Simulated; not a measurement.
# Te3W: elastic constants, part 2 of 2

The task, for Te3W: read the electric field gradients at the nuclei and get the elastic tensor.

DFT PBE, scalar-relativistic, plane waves, PAW. The steps go on from the part before. The cell was made up by rule, so the compound may not exist in this form.

### 3 Strained cells: the elastic tensor

File input.yaml:

```yaml
crystal:
  lattice:
    - [5.3693888813, 0.0, 0.0]
    - [0.0, 5.3693888813, 0.0]
    - [0.0, 0.0, 5.3693888813]
  atoms:
    - { symbol: Te, position: [0.0, 0.0, 0.5] }
    - { symbol: Te, position: [0.0, 0.5, 0.0] }
    - { symbol: Te, position: [0.5, 0.0, 0.0] }
    - { symbol: W, position: [0.0, 0.0, 0.0] }
basis:
  ecutwfc: 420
kpoints:
  mp_grid: { grid: [8, 8, 8] }
hamiltonian:
  xc: pbe
scf:
  occupations: { method: fermi_dirac, width: 0.15 }
output:
  forces: true
  stress: true
  eigenvalues: true
elastic:
  mode: relaxed_ion
  amplitude: 0.005
  stencil: two_point
```

Run with:

```console
dft run input.yaml --threads 2 --pin off --max-ram 7168MiB --backend cpu --events-out ev --progress --plain --runs-dir out
```

The log of the run:

```text
Warning: RAYON_NUM_THREADS=2 ignored (pool sized by the plan → 2); use --threads N
band count auto-derived: 42 (N_el = 62.0; filled up to band 31; 38 by the electrons, moments and atoms)
Engine: dft, x86_64-unknown-linux-gnu
Pseudopotentials: kind: paw
Pseudopotential: Te, paw, valence charge 16, recommended cutoff 420 eV (normal), Te.paw
Pseudopotential: W, paw, valence charge 14, recommended cutoff 420 eV (normal), W.paw
Functional definition: PBE
  parameter kappa = 0.804
  parameter beta = 0.06672455060314922
  exchange = pbe_x(kappa = kappa, mu = beta*pi^2/3)
  correlation = pbe_c(beta = beta)
Crystal: 4 atoms, lattice volume = 154.801 Å³
Basis set: ecut = 420 eV, 2969 PW (Γ), exchange–correlation on 80×80×80 points (8 copies of the dense FFT grid, shifted against one another)
Bands: 42, of which v1, the nominal top of the filled ones, is band 31 counted from 1 (30 counted from 0)
Symmetry: 48 space group operations
Space group: Pm-3m (ITA 221), of the structure as read, at distance tolerance 5.4e-5 Å
k-points: 35 of 512
Non-local potential: Te, projectors of the file, l = 0: 2, l = 1: 2, l = 2: 2, l = 3: 2
Non-local potential: W, projectors of the file, l = 0: 3, l = 1: 2, l = 2: 2, l = 3: 1
PAW form: soft (Blöchl's): semilocal exchange-correlation on the pseudo side does not see the compensation charge
PAW one-centre angular grid: Te, 590 points (default); XC on 64 Gauss nodes
PAW one-centre angular grid: W, 590 points (default); XC on 64 Gauss nodes
Initial density: superposition of atomic densities (neutral atoms: chi_scale 0, normalization atom), corrected by the library's trained network
Initial wavefunctions: pseudopotential atomic-orbital guess
Functional: x = pbe(κ = 0.804, μ = 0.2195149727645171), c = pbe(β = 0.06672455060314922)
SCF iter   1: F=—  HF=-31322.423315 eV  |F-HF|=—  |Δ(HF+E_count)|=         —  Δρ=7.01e-3  dr2=2.19e-1  ethr=1.77e-3  ⟨swp⟩=8.3  Hψ=7037  notcnv=0  defer=17
preconditioner: auto → LDOS  [metal: Δε(μ)=0.096 eV  Ē_g=8.988 eV  σ=0.150 eV  W_gap=0.16  n_scr=32 (ndim 8)  ℏωp=14.6 eV  f_vac=0.219  D(μ)=3.29/eV (n_scr^D=18)  β→1.0]
SCF iter   2: F=—  HF=-31322.405886 eV  |F-HF|=—  |Δ(HF+E_count)|=   1.74e-2  Δρ=2.71e-3  dr2=2.90e-2  ethr=3.53e-4  ⟨swp⟩=2.0  Hψ=1910  notcnv=0  defer=34
SCF iter   3: F=—  HF=-31322.403329 eV  |F-HF|=—  |Δ(HF+E_count)|=   2.56e-3  Δρ=2.69e-4  dr2=1.80e-4  ethr=4.67e-5  ⟨swp⟩=1.8  Hψ=1555  notcnv=0  defer=34
SCF iter   4: F=—  HF=-31322.403315 eV  |F-HF|=—  |Δ(HF+E_count)|=   1.34e-5  Δρ=6.82e-5  dr2=1.02e-5  ethr=2.91e-7  ⟨swp⟩=2.0  Hψ=2589  notcnv=0  defer=34
SCF iter   5: F=—  HF=-31322.403340 eV  |F-HF|=—  |Δ(HF+E_count)|=   2.41e-5  Δρ=1.29e-5  dr2=2.97e-7  ethr=1.65e-8  ⟨swp⟩=2.2  Hψ=2081  notcnv=0  defer=34
SCF iter   6: F=—  HF=-31322.403338 eV  |F-HF|=—  |Δ(HF+E_count)|=   1.60e-6  Δρ=3.84e-6  dr2=3.80e-8  ethr=4.78e-10  ⟨swp⟩=3.0  Hψ=2798  notcnv=0  defer=34
SCF iter   7: F=—  HF=-31322.403338 eV  |F-HF|=—  |Δ(HF+E_count)|=   1.04e-8  Δρ=9.45e-7  dr2=1.42e-9  ethr=6.14e-11  ⟨swp⟩=2.0  Hψ=2365  notcnv=0  defer=34
SCF iter   8: F=—  HF=-31322.403338 eV  |F-HF|=—  |Δ(HF+E_count)|=   1.08e-9  Δρ=1.44e-7  dr2=8.62e-11  ethr=2.30e-12  ⟨swp⟩=2.0  Hψ=1924  notcnv=0  defer=34
SCF iter   9: F=—  HF=-31322.403338 eV  |F-HF|=—  |Δ(HF+E_count)|=  2.18e-11  Δρ=1.99e-8  dr2=1.06e-12  ethr=1.39e-13 (applied; sched 1.00e-12)  ⟨swp⟩=2.1  Hψ=1791  notcnv=0  defer=50
SCF iter  10: F=-31322.403338 eV  HF=-31322.403338 eV  |F-HF|=0.00e0  |Δ(HF+E_count)|=  7.28e-12  Δρ=2.56e-9  dr2=1.03e-14  ethr=1.00e-12  ⟨swp⟩=11.9  Hψ=7008  notcnv=0
SCF 1 converged in 10 iterations: F = -31322.403338 eV  dr2 = 1.03e-14
Crystal: 4 atoms, lattice volume = 154.027 Å³
Basis set: ecut = 420 eV, 2961 PW (Γ), exchange–correlation on 80×80×80 points (8 copies of the dense FFT grid, shifted against one another)
Symmetry: 16 space group operations
k-points: 75 of 512
Initial density: handed on by an earlier stage of this run
Initial wavefunctions: those handed on with the density
iter 1 solved again at ethr=2.24e-6 eV; its pass at ethr=3.10e-3 eV (dr2=1.39e-3 eV) is discarded
SCF iter   1: F=—  HF=-31322.402212 eV  |F-HF|=—  |Δ(HF+E_count)|=         —  Δρ=5.78e-4  dr2=1.44e-3  ethr=2.24e-6  ⟨swp⟩=2.3  Hψ=13719  notcnv=0  defer=40
preconditioner: auto → LDOS  [metal: Δε(μ)=0.093 eV  Ē_g=8.997 eV  σ=0.150 eV  W_gap=0.15  n_scr=30 (ndim 8)  ℏωp=14.7 eV  f_vac=0.212  D(μ)=3.57/eV (n_scr^D=26)  β→1.0]
SCF iter   2: F=—  HF=-31322.401971 eV  |F-HF|=—  |Δ(HF+E_count)|=   2.41e-4  Δρ=1.72e-4  dr2=7.22e-5  ethr=2.24e-6  ⟨swp⟩=2.0  Hψ=3623  notcnv=0  defer=40
SCF iter   3: F=—  HF=-31322.401986 eV  |F-HF|=—  |Δ(HF+E_count)|=   1.53e-5  Δρ=3.83e-5  dr2=3.35e-6  ethr=1.16e-7  ⟨swp⟩=2.0  Hψ=5299  notcnv=0  defer=40
SCF iter   4: F=—  HF=-31322.401985 eV  |F-HF|=—  |Δ(HF+E_count)|=   1.57e-6  Δρ=9.15e-6  dr2=1.48e-7  ethr=5.40e-9  ⟨swp⟩=2.1  Hψ=5344  notcnv=0  defer=40
SCF iter   5: F=—  HF=-31322.401985 eV  |F-HF|=—  |Δ(HF+E_count)|=   3.00e-8  Δρ=1.15e-6  dr2=2.65e-9  ethr=2.39e-10  ⟨swp⟩=2.0  Hψ=5466  notcnv=0  defer=40
SCF iter   6: F=—  HF=-31322.401985 eV  |F-HF|=—  |Δ(HF+E_count)|=   1.20e-9  Δρ=2.74e-7  dr2=1.55e-10  ethr=4.27e-12  ⟨swp⟩=3.0  Hψ=6126  notcnv=0  defer=40
SCF iter   7: F=—  HF=-31322.401985 eV  |F-HF|=—  |Δ(HF+E_count)|=  7.28e-12  Δρ=5.85e-8  dr2=6.96e-12  ethr=2.49e-13 (applied; sched 1.00e-12)  ⟨swp⟩=2.0  Hψ=5083  notcnv=0  defer=106
SCF iter   8: F=—  HF=-31322.401985 eV  |F-HF|=—  |Δ(HF+E_count)|=  7.28e-12  Δρ=1.18e-8  dr2=2.78e-13  ethr=1.12e-14 (applied; sched 1.00e-12)  ⟨swp⟩=2.9  Hψ=6052  notcnv=0  defer=108
SCF iter   9: F=-31322.401985 eV  HF=-31322.401985 eV  |F-HF|=0.00e0  |Δ(HF+E_count)|=  7.28e-12  Δρ=2.16e-9  dr2=1.02e-14  ethr=1.00e-12  ⟨swp⟩=4.5  Hψ=9324  notcnv=0
SCF 2 converged in 9 iterations: F = -31322.401985 eV  dr2 = 1.02e-14
Crystal: 4 atoms, lattice volume = 155.575 Å³
Basis set: ecut = 420 eV, 2987 PW (Γ), exchange–correlation on 80×80×80 points (8 copies of the dense FFT grid, shifted against one another)
iter 1 solved again at ethr=8.76e-9 eV; its pass at ethr=3.10e-3 eV (dr2=5.43e-6 eV) is discarded
SCF iter   1: F=—  HF=-31322.400372 eV  |F-HF|=—  |Δ(HF+E_count)|=         —  Δρ=1.36e-4  dr2=5.41e-6  ethr=8.76e-9  ⟨swp⟩=2.1  Hψ=13336  notcnv=0  defer=29
preconditioner: auto → LDOS  [metal: Δε(μ)=0.097 eV  Ē_g=8.948 eV  σ=0.150 eV  W_gap=0.16  n_scr=32 (ndim 8)  ℏωp=14.6 eV  f_vac=0.217  D(μ)=3.62/eV (n_scr^D=26)  β→1.0]
SCF iter   2: F=—  HF=-31322.402036 eV  |F-HF|=—  |Δ(HF+E_count)|=   1.66e-3  Δρ=1.55e-5  dr2=8.12e-7  ethr=8.73e-9  ⟨swp⟩=3.0  Hψ=4898  notcnv=0  defer=29
SCF iter   3: F=—  HF=-31322.402034 eV  |F-HF|=—  |Δ(HF+E_count)|=   2.55e-6  Δρ=5.33e-6  dr2=4.41e-8  ethr=1.31e-9  ⟨swp⟩=2.0  Hψ=3729  notcnv=0  defer=29
SCF iter   4: F=—  HF=-31322.402037 eV  |F-HF|=—  |Δ(HF+E_count)|=   3.54e-6  Δρ=1.69e-6  dr2=4.92e-9  ethr=7.12e-11  ⟨swp⟩=2.8  Hψ=4331  notcnv=0  defer=29
SCF iter   5: F=—  HF=-31322.402037 eV  |F-HF|=—  |Δ(HF+E_count)|=   1.98e-8  Δρ=1.57e-7  dr2=4.90e-11  ethr=7.94e-12  ⟨swp⟩=2.0  Hψ=5555  notcnv=0  defer=29
SCF iter   6: F=—  HF=-31322.402037 eV  |F-HF|=—  |Δ(HF+E_count)|=  5.38e-10  Δρ=4.07e-8  dr2=3.91e-12  ethr=7.90e-14 (applied; sched 1.00e-12)  ⟨swp⟩=2.6  Hψ=5312  notcnv=0  defer=108
SCF iter   7: F=—  HF=-31322.402037 eV  |F-HF|=—  |Δ(HF+E_count)|=  1.09e-11  Δρ=1.19e-8  dr2=5.01e-13  ethr=6.30e-15 (applied; sched 1.00e-12)  ⟨swp⟩=2.4  Hψ=5465  notcnv=0  defer=110
SCF iter   8: F=-31322.402037 eV  HF=-31322.402037 eV  |F-HF|=0.00e0  |Δ(HF+E_count)|=  1.09e-11  Δρ=1.30e-9  dr2=3.78e-15  ethr=1.00e-12  ⟨swp⟩=4.9  Hψ=9640  notcnv=0
SCF 3 converged in 8 iterations: F = -31322.402037 eV  dr2 = 3.78e-15
Crystal: 4 atoms, lattice volume = 154.800 Å³
Symmetry: 8 space group operations
k-points: 105 of 512
iter 1 solved again at ethr=1.53e-7 eV; its pass at ethr=3.10e-3 eV (dr2=9.51e-5 eV) is discarded
SCF iter   1: F=—  HF=-31322.402737 eV  |F-HF|=—  |Δ(HF+E_count)|=         —  Δρ=1.62e-4  dr2=2.71e-5  ethr=1.53e-7  ⟨swp⟩=3.0  Hψ=21243  notcnv=0  defer=22
preconditioner: auto → LDOS  [metal: Δε(μ)=0.096 eV  Ē_g=8.973 eV  σ=0.150 eV  W_gap=0.16  n_scr=32 (ndim 8)  ℏωp=14.6 eV  f_vac=0.215  D(μ)=3.58/eV (n_scr^D=26)  β→1.0]
SCF iter   2: F=—  HF=-31322.403261 eV  |F-HF|=—  |Δ(HF+E_count)|=   5.23e-4  Δρ=3.67e-5  dr2=1.23e-6  ethr=4.37e-8  ⟨swp⟩=2.3  Hψ=5817  notcnv=0  defer=22
SCF iter   3: F=—  HF=-31322.403261 eV  |F-HF|=—  |Δ(HF+E_count)|=   1.29e-8  Δρ=7.11e-6  dr2=5.99e-8  ethr=1.99e-9  ⟨swp⟩=2.0  Hψ=7683  notcnv=0  defer=22
SCF iter   4: F=—  HF=-31322.403261 eV  |F-HF|=—  |Δ(HF+E_count)|=   8.29e-8  Δρ=2.28e-6  dr2=6.35e-9  ethr=9.67e-11  ⟨swp⟩=2.0  Hψ=7761  notcnv=0  defer=22
SCF iter   5: F=—  HF=-31322.403261 eV  |F-HF|=—  |Δ(HF+E_count)|=  6.26e-10  Δρ=2.59e-7  dr2=6.19e-11  ethr=1.02e-11  ⟨swp⟩=2.0  Hψ=7607  notcnv=0  defer=22
SCF iter   6: F=—  HF=-31322.403261 eV  |F-HF|=—  |Δ(HF+E_count)|=  4.66e-10  Δρ=3.82e-8  dr2=1.75e-12  ethr=9.98e-14 (applied; sched 1.00e-12)  ⟨swp⟩=2.1  Hψ=6121  notcnv=0  defer=146
SCF iter   7: F=-31322.403261 eV  HF=-31322.403261 eV  |F-HF|=0.00e0  |Δ(HF+E_count)|=    0.00e0  Δρ=6.30e-9  dr2=6.93e-14  ethr=1.00e-12  ⟨swp⟩=5.1  Hψ=15920  notcnv=0
SCF 4 converged in 7 iterations: F = -31322.403261 eV  dr2 = 6.93e-14
iter 1 solved again at ethr=1.44e-9 eV; its pass at ethr=3.10e-3 eV (dr2=8.90e-7 eV) is discarded
SCF iter   1: F=—  HF=-31322.402495 eV  |F-HF|=—  |Δ(HF+E_count)|=         —  Δρ=8.37e-5  dr2=8.66e-7  ethr=1.44e-9  ⟨swp⟩=2.6  Hψ=19122  notcnv=0  defer=19
preconditioner: auto → LDOS  [metal: Δε(μ)=0.097 eV  Ē_g=8.972 eV  σ=0.150 eV  W_gap=0.16  n_scr=32 (ndim 8)  ℏωp=14.6 eV  f_vac=0.215  D(μ)=3.59/eV (n_scr^D=26)  β→1.0]
SCF iter   2: F=—  HF=-31322.403261 eV  |F-HF|=—  |Δ(HF+E_count)|=   7.65e-4  Δρ=6.13e-6  dr2=1.39e-7  ethr=1.40e-9  ⟨swp⟩=3.1  Hψ=6998  notcnv=0  defer=19
SCF iter   3: F=—  HF=-31322.403260 eV  |F-HF|=—  |Δ(HF+E_count)|=   2.78e-7  Δρ=2.39e-6  dr2=1.07e-8  ethr=2.25e-10  ⟨swp⟩=2.0  Hψ=5537  notcnv=0  defer=19
SCF iter   4: F=—  HF=-31322.403261 eV  |F-HF|=—  |Δ(HF+E_count)|=   6.47e-7  Δρ=6.16e-7  dr2=9.70e-10  ethr=1.72e-11  ⟨swp⟩=2.8  Hψ=6193  notcnv=0  defer=19
SCF iter   5: F=—  HF=-31322.403261 eV  |F-HF|=—  |Δ(HF+E_count)|=   2.52e-9  Δρ=7.91e-8  dr2=1.38e-11  ethr=1.56e-12  ⟨swp⟩=2.0  Hψ=7490  notcnv=0  defer=19
SCF iter   6: F=—  HF=-31322.403261 eV  |F-HF|=—  |Δ(HF+E_count)|=  5.09e-11  Δρ=1.64e-8  dr2=6.07e-13  ethr=2.23e-14 (applied; sched 1.00e-12)  ⟨swp⟩=2.2  Hψ=6318  notcnv=0  defer=146
SCF iter   7: F=-31322.403261 eV  HF=-31322.403261 eV  |F-HF|=0.00e0  |Δ(HF+E_count)|=  7.28e-12  Δρ=3.82e-9  dr2=3.24e-14  ethr=1.00e-12  ⟨swp⟩=5.1  Hψ=15266  notcnv=0
SCF 5 converged in 7 iterations: F = -31322.403261 eV  dr2 = 3.24e-14
SCF converged after 10 iterations
Free energy (F): -31322.403338 eV
Harris-Foulkes:  -31322.403338 eV  (|F-HF|=0.00e0)
Internal energy: -31322.117387 eV  (E = F + TS)
E sigma→0 (E₀):  -31322.260363 eV
Entropy (-TS):   -0.285951 eV (-71.488 meV/atom)
Fermi energy:    6.864081 eV
--- Per-component energies (eV) ---
  E_band       = -1183.781562
  E_kinetic    = 989.055357
  E_local      = -6880.261874  (includes V_loc(G=0)·N_el)
  E_nonlocal   = -928.110028
  E_hartree    = 3724.595665
  E_xc         = -636.096796
  E_vxc        = -546.256580  (∫ρ·V_xc dr)
  E_paw        = -22551.062912  (= ΣΔE_a)
  E_vpaw       = -1267.399114  (= ΣTr[D̂ρ^β])
  E_aug_tail   = -0.000658  (compensation charges beyond the density's cutoff)
  E_ewald      = -5040.236142
  E_smearing   = -0.285951  (= −TS)
  E_closure    = -0.000000  (closes the sum)
  Σ components = -31322.403338   (vs F -31322.403338, Δ=0.00e0)
--- Forces (eV/Å), atoms counted from 1 ---
  atom   1  Te     0.00000000    -0.00000000    -0.00000000
  atom   2  Te     0.00000000    -0.00000000    -0.00000000
  atom   3  Te     0.00000000    -0.00000000    -0.00000000
  atom   4  W     -0.00000000     0.00000000    -0.00000000
  max |Σ_I F_I| component: 1.99e-29 eV/Å
--- Stress (GPa, compression-positive) ---
       -0.001023       0.000000       0.000000
        0.000000      -0.001023       0.000000
        0.000000       0.000000      -0.001023
  P = ⅓ Tr σ = -0.0010 GPa (-0.010 kbar)
--- Band table (eV; the first three rows and the last of 35) ---
  k-point 0: bands = ["-68.0569", "-32.3067", "-32.3067", "-32.3067", "-30.0751", "-30.0722", "-30.0722", "-30.0320", "-30.0320", "-30.0320", "-30.0199", "-30.0199", "-30.0188", "-30.0188", "-30.0188", "-30.0183", "-30.0183", "-30.0183", "-30.0142", "-5.6029", "-3.9400", "-3.9400", "2.9023", "2.9023", "2.9023", "5.3621", "5.3621", "5.3621", "5.9478", "5.9478", "5.9478", "6.7578", "6.7578", "6.7578", "7.1737", "7.1737", "8.1891", "11.2495", "12.3135", "12.3135", "14.5570", "14.5570"]
  k-point 1: bands = ["-68.0569", "-32.3122", "-32.3069", "-32.3069", "-30.0743", "-30.0722", "-30.0661", "-30.0319", "-30.0313", "-30.0313", "-30.0199", "-30.0197", "-30.0192", "-30.0192", "-30.0188", "-30.0184", "-30.0184", "-30.0184", "-30.0144", "-5.5489", "-3.9573", "-3.9369", "2.7059", "2.9386", "2.9386", "4.9795", "4.9795", "5.3646", "5.8722", "5.9896", "6.2260", "6.2260", "6.9035", "6.9035", "7.1792", "7.6543", "8.7107", "11.5616", "12.4377", "12.5835", "14.4533", "14.4533"]
  k-point 2: bands = ["-68.0569", "-32.3252", "-32.3073", "-32.3073", "-30.0742", "-30.0722", "-30.0500", "-30.0319", "-30.0296", "-30.0296", "-30.0202", "-30.0202", "-30.0199", "-30.0191", "-30.0188", "-30.0184", "-30.0184", "-30.0184", "-30.0149", "-5.4058", "-4.0093", "-3.9296", "2.2550", "3.0469", "3.0469", "4.4519", "4.4519", "5.2829", "5.3706", "5.7036", "6.4057", "6.4057", "7.1893", "7.3382", "7.3382", "7.7786", "9.9339", "12.0723", "13.0779", "13.3267", "14.2854", "14.2854"]
  k-point 34: bands = ["-68.0568", "-32.3456", "-32.3456", "-32.3456", "-30.0340", "-30.0340", "-30.0340", "-30.0261", "-30.0261", "-30.0261", "-30.0203", "-30.0175", "-30.0175", "-30.0164", "-30.0164", "-30.0164", "-30.0159", "-30.0159", "-30.0159", "-4.0252", "-4.0252", "-4.0252", "-0.0865", "2.3587", "2.3587", "2.5403", "2.5403", "2.5403", "7.5606", "7.5606", "7.5606", "7.6904", "7.6904", "7.6904", "10.1161", "12.1210", "12.1210", "12.1210", "13.1467", "13.1467", "14.6557", "14.6557"]
--- Elastic constants: 2 strain directions × 2 members + reference (group order 48) ---
  dense FFT box of the reference and of every strained cell: 40×40×40
  strains applied: 11, 23; error gains: componentwise 1.00 (the most a stress slope's error grows in a printed constant), spectral 1.73 (1 for all six strains in a standard setting)
  C = ∂σ_k/∂η_j (tension-positive GPa; Voigt order 11 22 33 23 13 12):
       109.639     25.528     25.528     -0.000     -0.000     -0.000
        25.528    109.639     25.528     -0.000     -0.000     -0.000
        25.528     25.528    109.639     -0.000     -0.000     -0.000
         0.000      0.000     -0.000      6.310      0.000     -0.000
        -0.000     -0.000      0.000      0.000      6.310      0.000
         0.000      0.000      0.000      0.000      0.000      6.310
  reference stress σ⁰ (GPa):      0.001      0.001      0.001     -0.000     -0.000     -0.000
  C* (energy form; C + prestress term) asymmetry max|C*_kj − C*_jk| = 7.105e-15 GPa — a small one proves nothing (zero by symmetry where the batch's group is 432, −43m or m−3m); a large one is finite-difference/SCF noise where every solve meets its electron count
  moduli (Voigt/Reuss/Hill, GPa): K = 53.56/53.56/53.56   G = 20.61/9.56/15.08   E = 41.37   ν = 0.371
  mechanically stable: yes (min eigenvalue of sym C = 6.31 GPa)
  strain η (Voigt 11):  stress-route row diagonal C_11 = 109.64 GPa, energy-path curvature d²(F+E_count+ΔE)/dδ²/Ω₀ = 109.62 GPa
         δ    σ_11 (GPa)             F (eV)   n_scf  n_hpsi   n_pw
    -5.000e-3      -0.5664      -31322.4019848       9   61384   3040   relax 0 steps, max|allowed force component| 2.51e-30 eV/Å
     5.000e-3       0.5300      -31322.4020373       8   53608   3072   relax 0 steps, max|allowed force component| 8.04e-30 eV/Å
  strain η (Voigt 23):  stress-route row diagonal C_44 = 6.31 GPa, energy-path curvature d²(F+E_count+ΔE)/dδ²/Ω₀ = 6.32 GPa
         δ    σ_23 (GPa)             F (eV)   n_scf  n_hpsi   n_pw
    -5.000e-3      -0.0315      -31322.4032609       7   74036   3048   relax 0 steps, max|allowed force component| 1.14e-29 eV/Å
     5.000e-3       0.0315      -31322.4032609       7   68812   3048   relax 0 steps, max|allowed force component| 1.06e-29 eV/Å
```

Run time: 72 s. Hardware: 2 threads of Intel Xeon Platinum 8488C (Sapphire Rapids), shared host; peak memory 0.87 GiB.

Derived from the tensor and the density, 6.078 g/cm³, with v_l = √((B+4G/3)/ρ), v_t = √(G/ρ), v_m = [(2/v_t³+1/v_l³)/3]^(−1/3) and Θ = (ħ/k_B)·v_m·(6π²n/V)^(1/3):

| quantity | value |
| --- | --- |
| bulk modulus B | 53.6 GPa |
| shear modulus G | 15.1 GPa |
| B/G | 3.55 |
| universal anisotropy index | 5.78 |
| sound speeds v_l, v_t | 3482, 1575 m/s |
| Debye temperature Θ | 156 K |

Young's modulus by Cartesian direction:

| direction | E (GPa) |
| --- | --- |
| (1, 0, 0) | 100 |
| (0, 1, 0) | 100 |
| (0, 0, 1) | 100 |
| (1, 1, 0) | 23 |
| (1, 0, 1) | 23 |
| (0, 1, 1) | 23 |
| (1, 1, 1) | 18 |

### 4 Outcome

This closing draws on all 2 parts.

| quantity | value |
| --- | --- |
| largest V_zz, in size | 6.46 ×10²¹ V/m² at Te |
| C11, C12, C44 (relaxed-ion) | 110, 26, 6 GPa |
| B, G, E (Hill) (relaxed-ion) | 54, 15, 41 GPa |
| Poisson ratio (relaxed-ion) | 0.37 |
| Debye temperature | 156 K |

The largest field gradient is at Te1 (6.46 ×10²¹ V/m²); where the nucleus has a quadrupole moment, the product sets the coupling seen in NMR or NQR. η is zero at all sites: each lies on an axis of threefold or higher symmetry, or has no gradient. Spin-orbit coupling is left out, which matters for gradients at heavy nuclei. It is stable against strain: the least eigenvalue of C is 6 GPa. By Pugh's rule of thumb B/G = 3.55 (over 1.75) points to a ductile solid; Young's modulus ranges from about 18 to 100 GPa with direction. Spin-orbit coupling is left out for Te, W. In a metal such response values depend on mesh and smearing, which were not converged here.
